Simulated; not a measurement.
# Zn2In2S5: the cost of one run

Method: DFT PBE, scalar-relativistic, plane waves, PAW.

## 1. The starting structure

It takes space group R3m (No. 160, trigonal). Conventional cell: a = 3.850 Å, b = 3.850 Å, c = 46.270 Å, α = 90.00°, β = 90.00°, γ = 120.00°. Zn (site symmetry 3m) is surrounded by 4 S at 2.40 to 2.45 Å. Around Zn (site symmetry 3m) lie 4 S at 2.31 to 2.41 Å. In (site symmetry 3m) has 6 S at 2.59 to 2.61 Å as nearest neighbours. In (site symmetry 3m) is surrounded by 4 S at 2.40 to 2.45 Å. S (site symmetry 3m) is surrounded by 3 In at 2.40 Å. S (site symmetry 3m) has 1 Zn at 2.41 Å and 3 In at 2.61 Å as nearest neighbours. S (site symmetry 3m) has 1 Zn at 2.45 Å and 3 In at 2.59 Å as nearest neighbours. S (site symmetry 3m) has 3 Zn at 2.40 Å as nearest neighbours. Only part of the 9 independent sites is listed.

As a file:

```cif
data_structure
_symmetry_space_group_name_H-M 'P 1'
_symmetry_Int_Tables_number 1
_cell_length_a 3.8500
_cell_length_b 3.8500
_cell_length_c 15.5827
_cell_angle_alpha 82.904
_cell_angle_beta 82.904
_cell_angle_gamma 60.000
_cell_volume 197.98
loop_
_atom_site_label
_atom_site_type_symbol
_atom_site_fract_x
_atom_site_fract_y
_atom_site_fract_z
_atom_site_occupancy
Zn1 Zn 0.30900 0.30900 0.07300 1
Zn2 Zn 0.47900 0.47900 0.56300 1
In1 In 0.89400 0.89400 0.31800 1
In2 In 0.07900 0.07900 0.76300 1
S1 S 0.39300 0.39300 0.82100 1
S2 S 0.53100 0.53100 0.40700 1
S3 S 0.25600 0.25600 0.23200 1
S4 S 0.99500 0.99500 0.01500 1
S5 S 0.13200 0.13200 0.60400 1
```

The structure comes from the Crystallography Open Database.

## 2. Ground state at the listed geometry

input.yaml reads:

```yaml
crystal:
  lattice:
    - [-1.925, 3.3341978046, 0.0]
    - [-3.85, 0.0, 0.0]
    - [-1.925, 1.1113992682, 15.4233333333]
  atoms:
    - { symbol: Zn, position: [0.309, 0.309, 0.073] }
    - { symbol: Zn, position: [0.479, 0.479, 0.563] }
    - { symbol: In, position: [0.894, 0.894, 0.318] }
    - { symbol: In, position: [0.079, 0.079, 0.763] }
    - { symbol: S, position: [0.393, 0.393, 0.821] }
    - { symbol: S, position: [0.531, 0.531, 0.407] }
    - { symbol: S, position: [0.256, 0.256, 0.232] }
    - { symbol: S, position: [0.995, 0.995, 0.015] }
    - { symbol: S, position: [0.132, 0.132, 0.604] }
basis:
  ecutwfc: 420
  fft_grid_basis: typed
kpoints:
  mp_grid: { grid: [9, 9, 8] }
hamiltonian:
  xc: pbe
scf:
  occupations: { method: gaussian, width: 0.05 }
output:
  forces: true
  stress: true
  eigenvalues: true
  bader: true
  write_density: true
  volumetric_format: npy
  elf: true
```

On the command line:

```console
dft run input.yaml --threads 2 --pin off --max-ram 4096MiB --backend cpu --events-out ev --progress --plain --runs-dir out
```

What time and memory should one allow on 2 threads of Arm Neoverse V1, shared host?

About 2.7 min, with a peak of 1.3 GiB.
